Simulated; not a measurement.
# CH4ClGaO: the cost of one run

The runs use an electronic-structure code, Gaussian basis; PBE0-D4/def2-TZVP structures, single points in def2-TZVPP, no counterpoise correction.

Levels: SPW92, PBE-D4, BLYP-D4, r2SCAN-D4, B97M-V, PBE0-D4, B3LYP-D4, r2SCAN0-D4, BHLYP-D4, CAM-B3LYP-D4, wB97X-V, wB97M-V, B2PLYP, PBE-QIDH, RPA on PBE, Hartree-Fock, MP2, CCSD, CCSD(T).

Cores are frozen in the correlated methods. Filled d shells of the heavier atoms are correlated. B3LYP uses VWN-RPA correlation. B2PLYP carries no dispersion term here.

94 further runs of the same task are left out: 94 set aside as unsound or not needed. Runs told in other sessions of the task aren't counted.

### Step 1. The system as given

The complex: 10 atoms, charge 0, spin multiplicity 1.

Atoms are counted from 1 here; the program's logs count them from 0.

Bond lengths: Ga1–O2 1.779 Å, Ga1–C3 1.940 Å, Ga1–Cl4 2.158 Å, O2–H7 0.960 Å, C3–H8 1.090 Å, C3–H9 1.091 Å, C3–H10 1.091 Å, H5–H6 0.749 Å. Angles: O2–Ga1–C3 123.5°, O2–Ga1–Cl4 113.8°, C3–Ga1–Cl4 122.7°, Ga1–O2–H7 113.2°, Ga1–C3–H8 110.4°, Ga1–C3–H9 109.9°, Ga1–C3–H10 109.7°, H8–C3–H9 109.6°, H8–C3–H10 109.1°, H9–C3–H10 108.2°.

Geometry (Å):

| atom | x (Å) | y (Å) | z (Å) |
| --- | --- | --- | --- |
| Ga1 | -0.3116 | -0.0648 | -0.6437 |
| O2 | 0.8067 | 0.7874 | -1.7339 |
| C3 | 0.2464 | -1.4532 | 0.5912 |
| Cl4 | -2.3737 | 0.5286 | -0.8751 |
| H5 | 0.4580 | 2.0029 | 1.0978 |
| H6 | -0.2328 | 1.9411 | 1.3801 |
| H7 | 0.3687 | 1.4286 | -2.2985 |
| H8 | 1.3334 | -1.4789 | 0.6668 |
| H9 | -0.1852 | -1.2688 | 1.5757 |
| H10 | -0.1101 | -2.4230 | 0.2395 |

Its parts: CH4ClGaO holds atoms 1, 2, 3, 4, 7, 8, 9, 10; H2 holds atoms 5, 6. Each part counts its atoms afresh in its own runs.

### Step 2. Relaxing CH4ClGaO alone

File relax-a/in.yaml:

```yaml
crystal:
  periodic: [false, false, false]
  atoms:
    - {symbol: Ga, position_ang: [-0.311560, -0.064753, -0.643664]}
    - {symbol: O, position_ang: [0.806745, 0.787403, -1.733892]}
    - {symbol: C, position_ang: [0.246378, -1.453196, 0.591227]}
    - {symbol: Cl, position_ang: [-2.373670, 0.528647, -0.875101]}
    - {symbol: H, position_ang: [0.368702, 1.428617, -2.298516]}
    - {symbol: H, position_ang: [1.333402, -1.478889, 0.666753]}
    - {symbol: H, position_ang: [-0.185195, -1.268812, 1.575686]}
    - {symbol: H, position_ang: [-0.110078, -2.423035, 0.239538]}
basis:
  gaussian: {orbitals: def2-TZVP}
hamiltonian: {xc: pbe0, dispersion: d4}
relax: {f_tol: 0.005, max_steps: 200}
```

Started as:

```bash
dft run in.yaml --threads 8 --pin off --events-out ev --progress --plain --max-ram 19148MiB
```

**Question.** How long does this run take on 8 threads of Intel Xeon 6975P-C, shared host?

About 14 s.
